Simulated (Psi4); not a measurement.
**SiF3 (trifluorosilyl): UM06-2X/aug-cc-pVDZ**

Aim: the energy change on altering one bond length of SiF3 (trifluorosilyl) at UM06-2X/aug-cc-pVDZ, from 2 runs. Input form: a Python script.

Program for the calculation: Psi4 1.11.

2 further runs of the same task are left out: 2 set aside as unsound or not needed.

**1. The molecule**

SiF3: 4 atoms, total charge 0, spin state doublet. SMILES: `F[Si](F)F`. The coordinates come from a PBE0-D4/def2-TZVP relaxation.

Bond lengths: F1–Si2 1.581 Å, Si2–F3 1.581 Å, Si2–F4 1.581 Å. Angles: F1–Si2–F3 107.9°, F1–Si2–F4 107.9°, F3–Si2–F4 107.9°.

**2. Energy and gradient at UM06-2X/aug-cc-pVDZ**

The input, run.py:

```python
import psi4

psi4.set_memory(2200000000)
psi4.set_num_threads(1)
psi4.set_output_file('f3si.out', False)

m = psi4.geometry("""
0 2
F      0.784850    -0.507040     1.151700
Si    -0.282750     0.213060     0.234280
F     -0.994260    -0.892250    -0.644340
F      0.492160     1.186230    -0.741640
symmetry c1
no_reorient
no_com
""")

options = {'basis': 'aug-cc-pVDZ', 'reference': 'uks', 'puream': True, 'e_convergence': 1e-09, 'd_convergence': 1e-08, 'scf_type': 'pk', 'dft_radial_points': 99, 'dft_spherical_points': 590, 'maxiter': 100}
psi4.set_options(options)

energy_value, wavefunction = psi4.gradient("m06-2x", return_wfn=True)
psi4.oeprop(wavefunction, "LOWDIN_CHARGES", "MULLIKEN_CHARGES", "WIBERG_LOWDIN_INDICES")
print('gradient / Eh bohr^-1')
print(energy_value.np.round(6))
print(f'energy = {wavefunction.energy():.10f} Eh')
for k, v in sorted(psi4.core.scalar_variables().items()):
    print(f'{k:45s} {v:18.10f}')
```

Run with:

```console
$ python run.py
```

f3si.out:

```text
[...]
  Running in c1 symmetry.
[...]
  Nuclear repulsion =  176.798451223300987
[...]
  Multiplicity = 2
[...]
  Nalpha       = 21
  Nbeta        = 20
[...]
    Number of basis functions: 96
[...]
   @UKS iter   1:  -588.96894476220984   -5.44889e-01   5.59792e-03 DIIS/ADIIS
[...]
   @UKS iter  11:  -589.06535812110133   -8.64020e-12   7.96061e-09 DIIS
[...]
   @S^2 Observed:                7.517324969E-01
[...]
    Orbital Energies [Eh]
    ---------------------
    Alpha Occupied:
       1A    -67.182937     2A    -25.297203     3A    -25.297195
       4A    -25.297188     5A     -5.697688     6A     -4.007536
       7A     -4.005485     8A     -4.005485     9A     -1.397373
      10A     -1.369003    11A     -1.368986    12A     -0.710605
      13A     -0.633784    14A     -0.633766    15A     -0.604559
      16A     -0.576888    17A     -0.576877    18A     -0.551129
      19A     -0.551107    20A     -0.534835    21A     -0.330185
    Alpha Virtual:
      22A      0.013360    23A      0.013368    24A      0.016858
      25A      0.026056    26A      0.095385    27A      0.095428
[...]
  @UKS Final Energy:  -589.06535812110133
   => Energetics <=
    Nuclear Repulsion Energy =            176.7984512233009866
    One-Electron Energy =               -1170.3791324086153054
    Two-Electron Energy =                 429.4793231798234387
    DFT Exchange-Correlation Energy =     -24.9640001156103999
    Empirical Dispersion Energy =           0.0000000000000000
    VV10 Nonlocal Energy =                  0.0000000000000000
    Total Energy =                       -589.0653581211013261
[...]
 Multipole Moments:
 ------------------------------------------------------------------------------------
     Multipole            Electronic (a.u.)      Nuclear  (a.u.)        Total (a.u.)
 ------------------------------------------------------------------------------------
 L = 1.  Multiply by 2.5417464519 to convert [e a0] to [Debye]
 Dipole X            :          2.3336159           -2.6716003           -0.3379844
 Dipole Y            :         -1.7586351            2.0131252            0.2544902
 Dipole Z            :         -1.9336974            2.2136252            0.2799278
 Magnitude           :                                                    0.5073049
[...]
  -Total Gradient:
     Atom            X                  Y                   Z
    ------   -----------------  -----------------  -----------------
       1       -0.020249367953     0.013731396637    -0.015725286018
       2        0.023170571355    -0.017496562330    -0.019243003180
       3        0.011927670949     0.020703544048     0.016736490544
       4       -0.014894448274    -0.017005057526     0.018423036594
[...]
  Mulliken Charges: (a.u.)
   Center  Symbol    Alpha    Beta     Spin     Total
       1     F     4.78477  4.79190 -0.00713 -0.57667
       2    SI     6.64575  5.62437  1.02138  1.72988
       3     F     4.78472  4.79185 -0.00714 -0.57657
       4     F     4.78476  4.79188 -0.00712 -0.57664
   Total alpha = 21.00000, Total beta = 20.00000, Total charge = -0.00000
  Lowdin Charges: (a.u.)
   Center  Symbol    Alpha    Beta     Spin     Total
       1     F     4.69711  4.59952  0.09759 -0.29663
       2    SI     6.90868  6.20147  0.70721  0.88985
[...]
```

Standard output:

```text
gradient / Eh bohr^-1
[[-0.020249  0.013731 -0.015725]
 [ 0.023171 -0.017497 -0.019243]
 [ 0.011928  0.020704  0.016736]
 [-0.014894 -0.017005  0.018423]]
energy = -589.0653581211 Eh
CURRENT ENERGY                                   -589.0653581211
CURRENT REFERENCE ENERGY                         -589.0653581211
DD SOLVATION ENERGY                                 0.0000000000
DFT FUNCTIONAL TOTAL ENERGY                      -589.0653581211
DFT TOTAL ENERGY                                 -589.0653581211
DFT VV10 ENERGY                                     0.0000000000
DFT XC ENERGY                                     -24.9640001156
GRID ELECTRONS ALPHA                               20.9999989149
GRID ELECTRONS BETA                                19.9999989343
GRID ELECTRONS TOTAL                               40.9999978492
NUCLEAR REPULSION ENERGY                          176.7984512233
ONE-ELECTRON ENERGY                             -1170.3791324086
PCM POLARIZATION ENERGY                             0.0000000000
PE ENERGY                                           0.0000000000
SCF ITERATION ENERGY                             -589.0653581211
SCF ITERATIONS                                     11.0000000000
SCF TOTAL ENERGY                                 -589.0653581211
TWO-ELECTRON ENERGY                               429.4793231798
XC GRID RADIAL POINTS                              99.0000000000
XC GRID SPHERICAL POINTS                          590.0000000000
XC GRID TOTAL POINTS                           228401.0000000000
```

Run time: 2.1 min. Hardware: 1 thread of Intel Xeon at 2.50GHz (Skylake/Cascade Lake), shared host; peak memory 1.1 GiB.

**3. The distorted shape at the same level**

The input, calc.py:

```python
import psi4

psi4.set_memory('2200 MB')
psi4.set_num_threads(1)
psi4.set_output_file('output.dat', False)

molecule = psi4.geometry("""
0 2
F      1.78577229    -1.16228550     2.43644846
Si    -0.53432006     0.40262505     0.44272504
F     -1.87887910    -1.68610813    -1.21762613
F      0.93004761     2.24164982    -1.40149648
units au
symmetry c1
no_reorient
no_com
""")

psi4.set_options({
    'basis': 'aug-cc-pVDZ',
    'reference': 'uks',
    'puream': True,
    'e_convergence': 1e-09,
    'd_convergence': 1e-08,
    'scf_type': 'pk',
    'dft_radial_points': 99,
    'dft_spherical_points': 590,
    'maxiter': 100,
})

e_tot, wfn = psi4.gradient('m06-2x', molecule=molecule, return_wfn=True)
psi4.oeprop(wfn, 'MAYER_INDICES', 'MULLIKEN_CHARGES', 'WIBERG_LOWDIN_INDICES')
print('gradient / Eh bohr^-1')
print(e_tot.np.round(6))
print(f'energy = {wfn.energy():.10f} Eh')
for k, v in sorted(psi4.core.scalar_variables().items()):
    print(f'{k:45s} {v:18.10f}')
```

Run with:

```console
$ python calc.py
```

output.dat, shortened:

```text
[...]
  Running in c1 symmetry.
[...]
  Nuclear repulsion =  168.918896827710569
[...]
  Multiplicity = 2
[...]
  Nalpha       = 21
  Nbeta        = 20
[...]
    Number of basis functions: 96
[...]
   @UKS iter   1:  -588.94088242688554   -7.05748e-01   5.79176e-03 DIIS/ADIIS
[...]
   @UKS iter  12:  -589.04979437498525   -4.32010e-12   5.56444e-09 DIIS
[...]
   @S^2 Observed:                7.521336616E-01
[...]
  @UKS Final Energy:  -589.04979437498525
   => Energetics <=
    Nuclear Repulsion Energy =            168.9188968277105687
    One-Electron Energy =               -1154.7027875167825641
    Two-Electron Energy =                 421.6597028483163285
    DFT Exchange-Correlation Energy =     -24.9256065342295869
    Empirical Dispersion Energy =           0.0000000000000000
    VV10 Nonlocal Energy =                  0.0000000000000000
    Total Energy =                       -589.0497943749852539
[...]
 Multipole Moments:
 ------------------------------------------------------------------------------------
     Multipole            Electronic (a.u.)      Nuclear  (a.u.)        Total (a.u.)
 ------------------------------------------------------------------------------------
 L = 1.  Multiply by 2.5417464519 to convert [e a0] to [Debye]
 Dipole X            :         -0.7108480            0.0519864           -0.6588617
 Dipole Y            :          0.2949429            0.1760564            0.4709993
 Dipole Z            :         -4.5491442            4.5540832            0.0049391
 Magnitude           :                                                    0.8099157
[...]
  -Total Gradient:
     Atom            X                  Y                   Z
    ------   -----------------  -----------------  -----------------
       1        0.050564376523    -0.033996263326     0.045596723370
       2       -0.046558028628     0.029777474108    -0.074173867830
       3        0.009713036999     0.018281126471     0.013667103490
       4       -0.013497558318    -0.014206384177     0.015193881367
[...]
  Mulliken Charges: (a.u.)
   Center  Symbol    Alpha    Beta     Spin     Total
       1     F     4.78983  4.74380  0.04603 -0.53363
       2    SI     6.65588  5.69199  0.96389  1.65214
       3     F     4.77713  4.78210 -0.00497 -0.55923
       4     F     4.77717  4.78212 -0.00495 -0.55928
   Total alpha = 21.00000, Total beta = 20.00000, Total charge =  0.00000
[...]
```

Standard output:

```text
gradient / Eh bohr^-1
[[ 0.050564 -0.033996  0.045597]
 [-0.046558  0.029777 -0.074174]
 [ 0.009713  0.018281  0.013667]
 [-0.013498 -0.014206  0.015194]]
energy = -589.0497943750 Eh
CURRENT ENERGY                                   -589.0497943750
CURRENT REFERENCE ENERGY                         -589.0497943750
DD SOLVATION ENERGY                                 0.0000000000
DFT FUNCTIONAL TOTAL ENERGY                      -589.0497943750
DFT TOTAL ENERGY                                 -589.0497943750
DFT VV10 ENERGY                                     0.0000000000
DFT XC ENERGY                                     -24.9256065342
GRID ELECTRONS ALPHA                               21.0000009211
GRID ELECTRONS BETA                                20.0000009865
GRID ELECTRONS TOTAL                               41.0000019076
NUCLEAR REPULSION ENERGY                          168.9188968277
ONE-ELECTRON ENERGY                             -1154.7027875168
PCM POLARIZATION ENERGY                             0.0000000000
PE ENERGY                                           0.0000000000
SCF ITERATION ENERGY                             -589.0497943750
SCF ITERATIONS                                     12.0000000000
SCF TOTAL ENERGY                                 -589.0497943750
TWO-ELECTRON ENERGY                               421.6597028483
XC GRID RADIAL POINTS                              99.0000000000
XC GRID SPHERICAL POINTS                          590.0000000000
XC GRID TOTAL POINTS                           228558.0000000000
```

Run time: 2 min. Hardware: 1 thread of Intel Xeon at 2.50GHz (Skylake/Cascade Lake), shared host; peak memory 1.1 GiB.

**4. Summary of results**

Level: UM06-2X/aug-cc-pVDZ.

| quantity | value |
| --- | --- |
| first shape: total energy | -589.06536 Eh |
| first shape: dipole moment | 1.29 D |
| first shape: HOMO energy (highest over α and β) | -8.98 eV |
| first shape: LUMO energy (lowest over α and β) | -4.53 eV |
| first shape: ⟨S²⟩ | 0.752 |
| first shape: largest force on an atom | 1.791 eV/Å |
| distorted shape: total energy | -589.04979 Eh |
| distorted shape: dipole moment | 2.06 D |
| distorted shape: HOMO energy (highest over α and β) | -9.54 eV |
| distorted shape: LUMO energy (lowest over α and β) | -4.58 eV |
| distorted shape: ⟨S²⟩ | 0.752 |
| distorted shape: largest force on an atom | 4.757 eV/Å |
| energy change with the F1–Si2 bond stretched from 1.581 to 1.818 Å | 0.424 eV |

What this shows: With the F1–Si2 bond stretched from 1.581 to 1.818 Å the energy rises by 0.42 eV (40.9 kJ/mol). The first shape isn't relaxed at this level, so the change isn't measured from a minimum. The largest force (first shape) is 1.79 eV/Å: the shape isn't a stationary point for this species at this level. Mulliken charges (distorted shape) run from -0.56 on F4 to +1.65 on Si2; in a basis this large or diffuse they mean little.
